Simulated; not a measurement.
# HfO3F: one candidate of a structure search, part 2 of 4

Aim: relax a trial structure of HfO3F and see where it ends.

DFT PBE, scalar-relativistic, plane waves, PAW.

**3. Coarse relaxation**

The input, input.yaml:

```yaml
crystal:
  lattice:
    - [3.52839257, 0.0, 0.0]
    - [0.0, 3.52839257, 0.0]
    - [0.0, 0.0, 3.79813091]
  atoms:
    - { symbol: Hf, position: [0.0, 0.0, 0.0] }
    - { symbol: O, position: [0.5, 0.5, 0.95090002] }
    - { symbol: O, position: [0.5, 0.0, 0.47420001] }
    - { symbol: O, position: [0.0, 0.5, 0.47420001] }
    - { symbol: F, position: [0.5, 0.5, 0.52509999] }
basis:
  ecutwfc: 420
kpoints:
  mp_grid: { grid: [6, 6, 4] }
hamiltonian:
  xc: pbe
scf:
  occupations: { method: gaussian, width: 0.1 }
  lower_state_search: "off"
output:
  forces: true
  stress: true
  eigenvalues: true
relax:
  adjacent_minimum: "off"
  f_tol: 0.04
  max_steps: 70
  cell: { stress_tol: 0.4 }
```

The run is started by

```bash
$ dft run input.yaml --threads 1 --pin off --max-ram 2560MiB --backend cpu --events-out ev --progress --plain --runs-dir out
```

Standard output:

```text
Warning: RAYON_NUM_THREADS=1 ignored (pool sized by the plan → 1); use --threads N
Engine: dft, x86_64-unknown-linux-gnu
Pseudopotentials: kind: paw
Pseudopotential: Hf, paw, valence charge 26, recommended cutoff 420 eV (normal), Hf.paw
Pseudopotential: O, paw, valence charge 6, recommended cutoff 420 eV (normal), O.paw
Pseudopotential: F, paw, valence charge 7, recommended cutoff 420 eV (normal), F.paw
Functional definition: PBE
  parameter kappa = 0.804
  parameter beta = 0.06672455060314922
  exchange = pbe_x(kappa = kappa, mu = beta*pi^2/3)
  correlation = pbe_c(beta = beta)
Crystal: 5 atoms, lattice volume = 47.285 Å³
Basis set: ecut = 420 eV, 929 PW (Γ), exchange–correlation on 48×48×54 points (8 copies of the dense FFT grid, shifted against one another)
Bands: 31, of which v1, the nominal top of the filled ones, is band 26 counted from 1 (25 counted from 0)
Symmetry: 8 space group operations
Space group: P4mm (ITA 99), of the structure as read, at distance tolerance 3.6e-5 Å
k-points: 30 of 144 (time reversal used)
Non-local potential: Hf, projectors of the file, l = 0: 3, l = 1: 2, l = 2: 2, l = 3: 3
Non-local potential: O, projectors of the file, l = 0: 2, l = 1: 2, l = 2: 1
Non-local potential: F, projectors of the file, l = 0: 2, l = 1: 2, l = 2: 1
PAW form: soft (Blöchl's): semilocal exchange-correlation on the pseudo side does not see the compensation charge
PAW one-centre angular grid: Hf, 590 points (default); XC on 64 Gauss nodes
PAW one-centre angular grid: O, 110 points (default); XC on 64 Gauss nodes
PAW one-centre angular grid: F, 110 points (default); XC on 64 Gauss nodes
Initial density: superposition of atomic densities (neutral atoms: chi_scale 0, normalization atom), corrected by the library's trained network
Initial wavefunctions: pseudopotential atomic-orbital guess
Functional: x = pbe(κ = 0.804, μ = 0.2195149727645171), c = pbe(β = 0.06672455060314922)
SCF iter   1: F=—  HF=-18222.639624 eV  |F-HF|=—  |Δ(HF+E_count)|=         —  Δρ=1.66e-2  dr2=1.91e-1  ethr=1.77e-3  ⟨swp⟩=4.7  Hψ=3096  notcnv=0
preconditioner: auto → Kerker (q_TF=auto, 2.763 Å⁻¹)  [metal: Δε(μ)=0.048 eV  Ē_g=15.712 eV  σ=0.100 eV  W_gap=0.26  n_scr=18 (ndim 8)  ℏωp=37.8 eV  f_vac=0.000  D(μ)=2.96/eV (n_scr^D=28)]
SCF iter   2: F=—  HF=-18222.619310 eV  |F-HF|=—  |Δ(HF+E_count)|=   2.03e-2  Δρ=8.02e-3  dr2=5.42e-2  ethr=3.74e-4  ⟨swp⟩=1.5  Hψ=1187  notcnv=0
SCF iter   3: F=—  HF=-18222.608682 eV  |F-HF|=—  |Δ(HF+E_count)|=   1.06e-2  Δρ=3.01e-3  dr2=1.01e-2  ethr=1.06e-4  ⟨swp⟩=1.8  Hψ=959  notcnv=0
SCF iter   4: F=—  HF=-18222.606376 eV  |F-HF|=—  |Δ(HF+E_count)|=   2.31e-3  Δρ=1.39e-3  dr2=1.34e-3  ethr=1.97e-5  ⟨swp⟩=2.1  Hψ=1532  notcnv=0
SCF iter   5: F=—  HF=-18222.605923 eV  |F-HF|=—  |Δ(HF+E_count)|=   4.53e-4  Δρ=5.71e-4  dr2=1.40e-4  ethr=2.62e-6  ⟨swp⟩=2.1  Hψ=1376  notcnv=0
SCF iter   6: F=—  HF=-18222.605857 eV  |F-HF|=—  |Δ(HF+E_count)|=   6.61e-5  Δρ=2.05e-4  dr2=1.50e-5  ethr=2.74e-7  ⟨swp⟩=2.0  Hψ=1626  notcnv=0
SCF iter   7: F=—  HF=-18222.604622 eV  |F-HF|=—  |Δ(HF+E_count)|=   1.24e-3  Δρ=5.47e-5  dr2=1.20e-6  ethr=2.94e-8  ⟨swp⟩=2.0  Hψ=1685  notcnv=0  defer=14
SCF iter   8: F=—  HF=-18222.604622 eV  |F-HF|=—  |Δ(HF+E_count)|=   1.04e-7  Δρ=1.48e-5  dr2=1.28e-7  ethr=2.36e-9  ⟨swp⟩=2.0  Hψ=1582  notcnv=0  defer=14
SCF iter   9: F=-18222.604622 eV  HF=-18222.604622 eV  |F-HF|=1.33e-8  |Δ(HF+E_count)|=   1.95e-8  Δρ=5.20e-6  dr2=2.09e-8  ethr=1.96e-10  ⟨swp⟩=7.2  Hψ=3637  notcnv=0
SCF 1 converged in 9 iterations: F = -18222.604622 eV  dr2 = 2.09e-8
relax step   1: F+E_penalty+E_count = -18222.60462167 eV  Δ(F+E_penalty+E_count) = +0.000e0 eV  max|allowed force component| = 6.240e0 eV/Å  Δτ_max = 0.0000 Å  P = +13.484 GPa  Ω = 47.285 Å³  (9 SCF iters, dr2 threshold 1.00e-7 eV, accepted)
[... from here on, the SCF cycles and remarks between the steps are left out ...]
relax step   2: F+E_penalty+E_count = -18223.67515578 eV  Δ(F+E_penalty+E_count) = -1.071e0 eV  max|allowed force component| = 1.758e0 eV/Å  Δτ_max = 0.1187 Å  P = +6.162 GPa  Ω = 47.786 Å³  energy of the carried Pulay correction = -3.163e-3 eV  (8 SCF iters, dr2 threshold 5.00e-7 eV, accepted)
relax step   3: F+E_penalty+E_count = -18224.21386152 eV  Δ(F+E_penalty+E_count) = -5.387e-1 eV  max|allowed force component| = 1.850e0 eV/Å  Δτ_max = 0.1937 Å  P = +6.954 GPa  Ω = 48.927 Å³  energy of the carried Pulay correction = -1.024e-2 eV  (9 SCF iters, dr2 threshold 5.00e-7 eV, accepted)
relax step   4: F+E_penalty+E_count = -18224.76287965 eV  Δ(F+E_penalty+E_count) = -5.490e-1 eV  max|allowed force component| = 5.627e-1 eV/Å  Δτ_max = 0.1979 Å  P = +10.623 GPa  Ω = 50.531 Å³  energy of the carried Pulay correction = -1.993e-2 eV  (10 SCF iters, dr2 threshold 5.00e-7 eV, accepted)
relax step   5: F+E_penalty+E_count = -18225.07419646 eV  Δ(F+E_penalty+E_count) = -3.113e-1 eV  max|allowed force component| = 6.550e-1 eV/Å  Δτ_max = 0.1345 Å  P = +10.401 GPa  Ω = 53.105 Å³  energy of the carried Pulay correction = -3.481e-2 eV  (10 SCF iters, dr2 threshold 5.00e-7 eV, accepted)
relax step   6: F+E_penalty+E_count = -18225.23169796 eV  Δ(F+E_penalty+E_count) = -1.575e-1 eV  max|allowed force component| = 8.760e-1 eV/Å  Δτ_max = 0.0258 Å  P = +2.192 GPa  Ω = 55.755 Å³  energy of the carried Pulay correction = -4.937e-2 eV  (9 SCF iters, dr2 threshold 5.00e-7 eV, accepted)
relax step   7: F+E_penalty+E_count = -18225.34269922 eV  Δ(F+E_penalty+E_count) = -1.110e-1 eV  max|allowed force component| = 1.809e-1 eV/Å  Δτ_max = 0.0664 Å  P = +0.483 GPa  Ω = 56.801 Å³  energy of the carried Pulay correction = -5.491e-2 eV  (10 SCF iters, dr2 threshold 5.00e-7 eV, accepted)
relax step   8: F+E_penalty+E_count = -18225.37980602 eV  Δ(F+E_penalty+E_count) = -3.711e-2 eV  max|allowed force component| = 3.424e-1 eV/Å  Δτ_max = 0.0888 Å  P = -1.661 GPa  Ω = 57.808 Å³  energy of the carried Pulay correction = -6.015e-2 eV  (8 SCF iters, dr2 threshold 5.00e-7 eV, accepted)
relax step   9: F+E_penalty+E_count = -18225.42708487 eV  Δ(F+E_penalty+E_count) = -4.728e-2 eV  max|allowed force component| = 1.020e0 eV/Å  Δτ_max = 0.1465 Å  P = -3.677 GPa  Ω = 57.163 Å³  energy of the carried Pulay correction = -5.681e-2 eV  (10 SCF iters, dr2 threshold 5.00e-7 eV, accepted)
relax step  10: F+E_penalty+E_count = -18225.73276301 eV  Δ(F+E_penalty+E_count) = -3.057e-1 eV  max|allowed force component| = 2.880e0 eV/Å  Δτ_max = 0.1748 Å  P = -2.392 GPa  Ω = 56.632 Å³  energy of the carried Pulay correction = -5.403e-2 eV  (10 SCF iters, dr2 threshold 5.00e-7 eV, accepted)
relax step  11: F+E_penalty+E_count = -18226.93069295 eV  Δ(F+E_penalty+E_count) = -1.198e0 eV  max|allowed force component| = 3.641e0 eV/Å  Δτ_max = 0.1943 Å  P = +0.872 GPa  Ω = 56.112 Å³  energy of the carried Pulay correction = -5.127e-2 eV  (10 SCF iters, dr2 threshold 5.00e-7 eV, accepted)
relax step  12: F+E_penalty+E_count = -18226.65733911 eV  Δ(F+E_penalty+E_count) = +2.734e-1 eV  max|allowed force component| = 7.234e0 eV/Å  Δτ_max = 0.1942 Å  P = +3.759 GPa  Ω = 57.210 Å³  energy of the carried Pulay correction = -5.705e-2 eV  (9 SCF iters, dr2 threshold 5.00e-7 eV, rejected (line search))
relax step  13: F+E_penalty+E_count = -18227.33717428 eV  Δ(F+E_penalty+E_count) = -4.065e-1 eV  max|allowed force component| = 1.749e0 eV/Å  Δτ_max = 0.0941 Å  P = -0.686 GPa  Ω = 57.574 Å³  energy of the carried Pulay correction = -5.894e-2 eV  (11 SCF iters, accepted)
relax step  14: F+E_penalty+E_count = -18227.12826626 eV  Δ(F+E_penalty+E_count) = +2.089e-1 eV  max|allowed force component| = 4.282e0 eV/Å  Δτ_max = 0.0998 Å  P = +9.050 GPa  Ω = 58.407 Å³  energy of the carried Pulay correction = -6.321e-2 eV  (10 SCF iters, dr2 threshold 5.00e-7 eV, rejected (line search))
relax step  15: F+E_penalty+E_count = -18227.42677379 eV  Δ(F+E_penalty+E_count) = -8.960e-2 eV  max|allowed force component| = 3.391e-1 eV/Å  Δτ_max = 0.0283 Å  P = -0.422 GPa  Ω = 58.847 Å³  energy of the carried Pulay correction = -6.545e-2 eV  (10 SCF iters, accepted)
relax step  16: F+E_penalty+E_count = -18227.43141643 eV  Δ(F+E_penalty+E_count) = -4.643e-3 eV  max|allowed force component| = 6.053e-2 eV/Å  Δτ_max = 0.0275 Å  P = -0.739 GPa  Ω = 59.726 Å³  energy of the carried Pulay correction = -6.985e-2 eV  (8 SCF iters, dr2 threshold 5.00e-7 eV, accepted)
relax step  17: F+E_penalty+E_count = -18227.43238504 eV  Δ(F+E_penalty+E_count) = -9.686e-4 eV  max|allowed force component| = 1.020e-1 eV/Å  Δτ_max = 0.0032 Å  P = +1.142 GPa  Ω = 59.281 Å³  energy of the carried Pulay correction = -6.763e-2 eV  (7 SCF iters, dr2 threshold 5.00e-7 eV, rejected (line search))
relax step  18: F+E_penalty+E_count = -18227.43318971 eV  Δ(F+E_penalty+E_count) = -1.773e-3 eV  max|allowed force component| = 1.679e-3 eV/Å  Δτ_max = 0.0018 Å  P = +0.005 GPa  Ω = 59.523 Å³  energy of the carried Pulay correction = -6.884e-2 eV  (10 SCF iters, accepted)
relax step  19: F+E_penalty+E_count = -18228.07958938 eV  Δ(F+E_penalty+E_count) = -6.464e-1 eV  max|allowed force component| = 5.193e-1 eV/Å  Δτ_max = 0.0000 Å  P = +10.825 GPa  Ω = 59.523 Å³  stress off target by 2.28e1 GPa  SCF on the basis re-selected at this cell (its energy is not comparable with the rows above)  (9 SCF iters)
relax step  20: F+E_penalty+E_count = -18228.14834912 eV  Δ(F+E_penalty+E_count) = -6.876e-2 eV  max|allowed force component| = 3.790e-1 eV/Å  Δτ_max = 0.0061 Å  P = +9.582 GPa  Ω = 60.174 Å³  energy of the carried Pulay correction = -3.364e-3 eV  (7 SCF iters, dr2 threshold 5.00e-7 eV, accepted)
relax step  21: F+E_penalty+E_count = -18228.24135370 eV  Δ(F+E_penalty+E_count) = -9.300e-2 eV  max|allowed force component| = 2.104e-1 eV/Å  Δτ_max = 0.0086 Å  P = +8.093 GPa  Ω = 61.088 Å³  energy of the carried Pulay correction = -8.557e-3 eV  (7 SCF iters, dr2 threshold 5.00e-7 eV, accepted)
relax step  22: F+E_penalty+E_count = -18228.35757852 eV  Δ(F+E_penalty+E_count) = -1.162e-1 eV  max|allowed force component| = 1.584e-1 eV/Å  Δτ_max = 0.0112 Å  P = +6.474 GPa  Ω = 62.269 Å³  energy of the carried Pulay correction = -1.614e-2 eV  (7 SCF iters, dr2 threshold 5.00e-7 eV, accepted)
relax step  23: F+E_penalty+E_count = -18228.49679128 eV  Δ(F+E_penalty+E_count) = -1.392e-1 eV  max|allowed force component| = 9.555e-2 eV/Å  Δτ_max = 0.0170 Å  P = +4.728 GPa  Ω = 63.832 Å³  energy of the carried Pulay correction = -2.794e-2 eV  (8 SCF iters, dr2 threshold 5.00e-7 eV, accepted)
relax step  24: F+E_penalty+E_count = -18228.65829101 eV  Δ(F+E_penalty+E_count) = -1.615e-1 eV  max|allowed force component| = 1.290e-1 eV/Å  Δτ_max = 0.0344 Å  P = +3.104 GPa  Ω = 65.285 Å³  energy of the carried Pulay correction = -4.012e-2 eV  (9 SCF iters, dr2 threshold 5.00e-7 eV, accepted)
relax step  25: F+E_penalty+E_count = -18228.75669187 eV  Δ(F+E_penalty+E_count) = -9.840e-2 eV  max|allowed force component| = 5.278e-2 eV/Å  Δτ_max = 0.0356 Å  P = +1.415 GPa  Ω = 66.652 Å³  energy of the carried Pulay correction = -5.348e-2 eV  (8 SCF iters, dr2 threshold 5.00e-7 eV, accepted)
relax step  26: F+E_penalty+E_count = -18228.77187048 eV  Δ(F+E_penalty+E_count) = -1.518e-2 eV  max|allowed force component| = 4.945e-2 eV/Å  Δτ_max = 0.0365 Å  P = -0.327 GPa  Ω = 68.212 Å³  energy of the carried Pulay correction = -6.954e-2 eV  (8 SCF iters, dr2 threshold 5.00e-7 eV, accepted)
relax step  27: F+E_penalty+E_count = -18228.77637276 eV  Δ(F+E_penalty+E_count) = -4.502e-3 eV  max|allowed force component| = 2.341e-2 eV/Å  Δτ_max = 0.0059 Å  P = -0.053 GPa  Ω = 67.879 Å³  energy of the carried Pulay correction = -6.588e-2 eV  (6 SCF iters, dr2 threshold 5.00e-7 eV, accepted)
relax step  28: F+E_penalty+E_count = -18228.96059492 eV  Δ(F+E_penalty+E_count) = -1.842e-1 eV  max|allowed force component| = 2.114e-2 eV/Å  Δτ_max = 0.0000 Å  P = +2.062 GPa  Ω = 67.879 Å³  stress off target by 5.90e0 GPa  SCF on the basis re-selected at this cell (its energy is not comparable with the rows above)  (8 SCF iters)
relax step  29: F+E_penalty+E_count = -18229.01816834 eV  Δ(F+E_penalty+E_count) = -5.757e-2 eV  max|allowed force component| = 6.628e-2 eV/Å  Δτ_max = 0.0344 Å  P = +1.380 GPa  Ω = 69.372 Å³  energy of the carried Pulay correction = -5.714e-3 eV  (8 SCF iters, dr2 threshold 5.00e-7 eV, accepted)
relax step  30: F+E_penalty+E_count = -18229.03662070 eV  Δ(F+E_penalty+E_count) = -1.845e-2 eV  max|allowed force component| = 6.894e-2 eV/Å  Δτ_max = 0.0438 Å  P = +0.711 GPa  Ω = 71.777 Å³  energy of the carried Pulay correction = -1.945e-2 eV  (7 SCF iters, dr2 threshold 5.00e-7 eV, accepted)
relax step  31: F+E_penalty+E_count = -18229.01883845 eV  Δ(F+E_penalty+E_count) = +1.778e-2 eV  max|allowed force component| = 2.987e-1 eV/Å  Δτ_max = 0.0273 Å  P = +0.345 GPa  Ω = 74.291 Å³  energy of the carried Pulay correction = -3.863e-2 eV  (7 SCF iters, dr2 threshold 5.00e-7 eV, accepted)
relax step  32: F+E_penalty+E_count = -18229.02937347 eV  Δ(F+E_penalty+E_count) = -1.054e-2 eV  max|allowed force component| = 5.705e-3 eV/Å  Δτ_max = 0.0076 Å  P = +0.034 GPa  Ω = 73.567 Å³  energy of the carried Pulay correction = -3.281e-2 eV  (7 SCF iters, dr2 threshold 5.00e-7 eV, accepted)
relax step  33: F+E_penalty+E_count = -18229.08004969 eV  Δ(F+E_penalty+E_count) = -5.068e-2 eV  max|allowed force component| = 2.573e-2 eV/Å  Δτ_max = 0.0000 Å  P = +0.361 GPa  Ω = 73.567 Å³  stress off target by 1.32e0 GPa  SCF on the basis re-selected at this cell (its energy is not comparable with the rows above)  (7 SCF iters)
relax step  34: F+E_penalty+E_count = -18229.08073164 eV  Δ(F+E_penalty+E_count) = -6.819e-4 eV  max|allowed force component| = 4.269e-2 eV/Å  Δτ_max = 0.0380 Å  P = +0.131 GPa  Ω = 75.854 Å³  energy of the carried Pulay correction = -9.909e-3 eV  (8 SCF iters, dr2 threshold 5.00e-7 eV, accepted)
relax step  35: F+E_penalty+E_count = -18229.07530048 eV  Δ(F+E_penalty+E_count) = +5.431e-3 eV  max|allowed force component| = 5.096e-2 eV/Å  Δτ_max = 0.0191 Å  P = -0.083 GPa  Ω = 76.999 Å³  energy of the carried Pulay correction = -1.592e-2 eV  (7 SCF iters, dr2 threshold 4.63e-7 eV, accepted)
relax step  36: F+E_penalty+E_count = -18229.07750739 eV  Δ(F+E_penalty+E_count) = -2.207e-3 eV  max|allowed force component| = 2.222e-3 eV/Å  Δτ_max = 0.0059 Å  P = -0.012 GPa  Ω = 76.637 Å³  energy of the carried Pulay correction = -1.390e-2 eV  (7 SCF iters, dr2 threshold 1.62e-7 eV, accepted)
relax step  37: F+E_penalty+E_count = -18229.09449273 eV  Δ(F+E_penalty+E_count) = -1.699e-2 eV  max|allowed force component| = 8.561e-3 eV/Å  Δτ_max = 0.0000 Å  P = +0.069 GPa  Ω = 76.637 Å³  stress off target by 3.69e-1 GPa  SCF on the basis re-selected at this cell (its energy is not comparable with the rows above)  (6 SCF iters)
basis re-selected at this cell: Δ(F+E_penalty+E_count) = -1.699e-2 eV, ΔP = +0.082 GPa vs the last step (what re-selecting the basis moved, of the pressure what is left beyond the Pulay correction that the steps carried, after the strain that the cell walked since its last selection, with what the two solves' SCF thresholds leave and, on support functions, any second-order correction that the steps lacked; it is no measure of the basis error at this ecutwfc). This SCF's stress stands 3.69e-1 GPa from its target on what of the cell is left free (relax.cell.stress_tol is 4.00e-1 GPa) and its largest allowed force component is 8.56e-3 eV/Å (relax.f_tol is 4.00e-2 eV/Å): within both
SCF converged after 6 iterations
Free energy (F): -18229.094493 eV
Harris-Foulkes:  -18229.094493 eV  (|F-HF|=1.51e-9)
Internal energy: -18229.079359 eV  (E = F + TS)
E sigma→0 (E₀):  -18229.086926 eV
Entropy (-TS):   -0.015134 eV (-3.027 meV/atom)
Fermi energy:    5.087744 eV
--- Per-component energies (eV) ---
  E_band       = -401.955942
  E_kinetic    = 1141.393692
  E_local      = -10567.134966  (includes V_loc(G=0)·N_el)
  E_nonlocal   = -1024.745338
  E_hartree    = 4718.956089
  E_xc         = -596.591191
  E_vxc        = -644.658283  (∫ρ·V_xc dr)
  E_paw        = -7598.674269  (= ΣΔE_a)
  E_vpaw       = 1255.268220  (= ΣTr[D̂ρ^β])
  E_aug_tail   = 0.009059  (compensation charges beyond the density's cutoff)
  E_ewald      = -4302.292436
  E_smearing   = -0.015134  (= −TS)
  E_closure    = -0.000000  (closes the sum)
  Σ components = -18229.094493   (vs F -18229.094493, Δ=0.00e0)
--- Forces (eV/Å), atoms counted from 1 ---
  atom   1  Hf     0.00000000     0.00000000    -0.00046089
  atom   2  O      0.00000000    -0.00000000     0.00861807
  atom   3  O     -0.00000000     0.00000000    -0.00004853
  atom   4  O      0.00000000    -0.00000000    -0.00004853
  atom   5  F     -0.00000000     0.00000000    -0.00777581
  max |Σ_I F_I| component: 2.84e-4 eV/Å
--- Stress (GPa, compression-positive) ---
       -0.080651      -0.000000       0.000000
       -0.000000      -0.080651       0.000000
       -0.000000       0.000000       0.369002
  P = ⅓ Tr σ = 0.0692 GPa (0.692 kbar)
--- Band table (eV; the first three rows and the last of 30) ---
  k-point 0: bands = ["-55.8125", "-24.7904", "-24.4377", "-24.4377", "-19.0295", "-12.5032", "-11.2768", "-11.2205", "-5.7096", "-5.7096", "-5.6953", "-5.6690", "-5.6405", "-5.6405", "-5.5634", "-1.4761", "0.6877", "0.6877", "1.2926", "1.2926", "1.7637", "2.9955", "3.8993", "3.8993", "5.1371", "5.1371", "8.0728", "8.5666", "10.0597", "11.9097", "12.6938"]
[... 3 lines left out ...]
--- Relaxed structure (33 steps of the walk, 30 accepted, 4 SCFs on fresh bases) ---
  F+E_penalty+E_count = -18229.09449273 eV   max|allowed force component| = 8.561e-3 eV/Å   (the final SCF, on the basis selected at the relaxed cell)
  cell:  # Å, volume = 76.6367 Å³
    - [3.472928979472381, -1.7617627309542237e-33, 3.9346034324644326e-33]
    - [-2.5839186720661945e-34, 3.472928979472381, 0.0]
    - [4.235395755703924e-33, 0.0, 6.35397060695451]
  atoms:
    - { symbol: Hf, position: [2.080153639887703e-34, 0.0, 0.1415031113469484] }
    - { symbol: O, position: [0.5, 0.5, 0.9614765803997706] }
    - { symbol: O, position: [0.5, -1.8280518559994158e-67, 0.29548735457632347] }
    - { symbol: O, position: [-1.1834445226355795e-33, 0.5, 0.29548735457632347] }
    - { symbol: F, position: [0.5, 0.5, 0.730445629100634] }
```

Run time: 4.5 min. Hardware: 1 thread of Intel Xeon Platinum 8259CL at 2.50GHz (Skylake/Cascade Lake), shared host; peak memory 0.44 GiB.

Step by step:

| step | E - E(step 1) (eV/cell) | largest force component (eV/Å) | pressure (GPa) | volume (Å³) |
| --- | --- | --- | --- | --- |
| 1 | 0.0000 | 6.2405 | 13.48 | 47.29 |
| 2 | -1.0705 | 1.7576 | 6.16 | 47.79 |
| 3 | -1.6092 | 1.8499 | 6.95 | 48.93 |
| 4 | -2.1583 | 0.5627 | 10.62 | 50.53 |
| 5 | -2.4696 | 0.6550 | 10.40 | 53.11 |
| 6 | -2.6271 | 0.8760 | 2.19 | 55.76 |
| 7 | -2.7381 | 0.1809 | 0.48 | 56.80 |
| 8 | -2.7752 | 0.3424 | -1.66 | 57.81 |
| 9 | -2.8225 | 1.0203 | -3.68 | 57.16 |
| 10 | -3.1281 | 2.8803 | -2.39 | 56.63 |
| 11 | -4.3261 | 3.6413 | 0.87 | 56.11 |
| 12 | -4.0527 | 7.2343 | 3.76 | 57.21 |
| 13 | -4.7326 | 1.7489 | -0.69 | 57.57 |
| 14 | -4.5236 | 4.2820 | 9.05 | 58.41 |
| 15 | -4.8222 | 0.3391 | -0.42 | 58.85 |
| 16 | -4.8268 | 0.0605 | -0.74 | 59.73 |
| 17 | -4.8278 | 0.1020 | 1.14 | 59.28 |
| 18 | -4.8286 | 0.0017 | 0.00 | 59.52 |
| 19 | -5.4750 | 0.5193 | 10.82 | 59.52 |
| 20 | -5.5437 | 0.3790 | 9.58 | 60.17 |
| 21 | -5.6367 | 0.2104 | 8.09 | 61.09 |
| 22 | -5.7530 | 0.1584 | 6.47 | 62.27 |
| 23 | -5.8922 | 0.0956 | 4.73 | 63.83 |
| 24 | -6.0537 | 0.1290 | 3.10 | 65.28 |
| 25 | -6.1521 | 0.0528 | 1.41 | 66.65 |
| 26 | -6.1672 | 0.0495 | -0.33 | 68.21 |
| 27 | -6.1718 | 0.0234 | -0.05 | 67.88 |
| 28 | -6.3560 | 0.0211 | 2.06 | 67.88 |
| 29 | -6.4135 | 0.0663 | 1.38 | 69.37 |
| 30 | -6.4320 | 0.0689 | 0.71 | 71.78 |
| 31 | -6.4142 | 0.2987 | 0.35 | 74.29 |
| 32 | -6.4248 | 0.0057 | 0.03 | 73.57 |
| 33 | -6.4754 | 0.0257 | 0.36 | 73.57 |
| 34 | -6.4761 | 0.0427 | 0.13 | 75.85 |
| 35 | -6.4707 | 0.0510 | -0.08 | 77.00 |
| 36 | -6.4729 | 0.0022 | -0.01 | 76.64 |
| 37 | -6.4899 | 0.0086 | 0.07 | 76.64 |

Step 1 is the start. Steps 19, 28, 33, 37 each repeat the geometry before them on a plane-wave basis chosen anew, so the energy can jump there without any move. Steps 12, 14, 17 were tried and not accepted. The walk judges its steps with a correction for the finite basis (Pulay term) that this column leaves out, so accepted steps can climb here and lower ones be refused.

|  | before | after | change |
| --- | --- | --- | --- |
| a (Å) | 3.528 | 3.473 | -1.6 % |
| b (Å) | 3.528 | 3.473 | -1.6 % |
| c (Å) | 3.798 | 6.354 | +67.3 % |
| volume (Å³/atom) | 9.46 | 15.33 | +62.1 % |
| shortest distance (Å) | 1.617 | 1.468 | -9.2 % |
| space group (0.01 Å) | P4mm | P4mm | same |

The end holds layers, chains or molecules that no bond joins, and this functional has no dispersion term, so the space between them comes out too large.

Forces and stress were held to the start's 8 operations: a distortion of lower symmetry was not tested.

(Continued in part 3 of 4.)
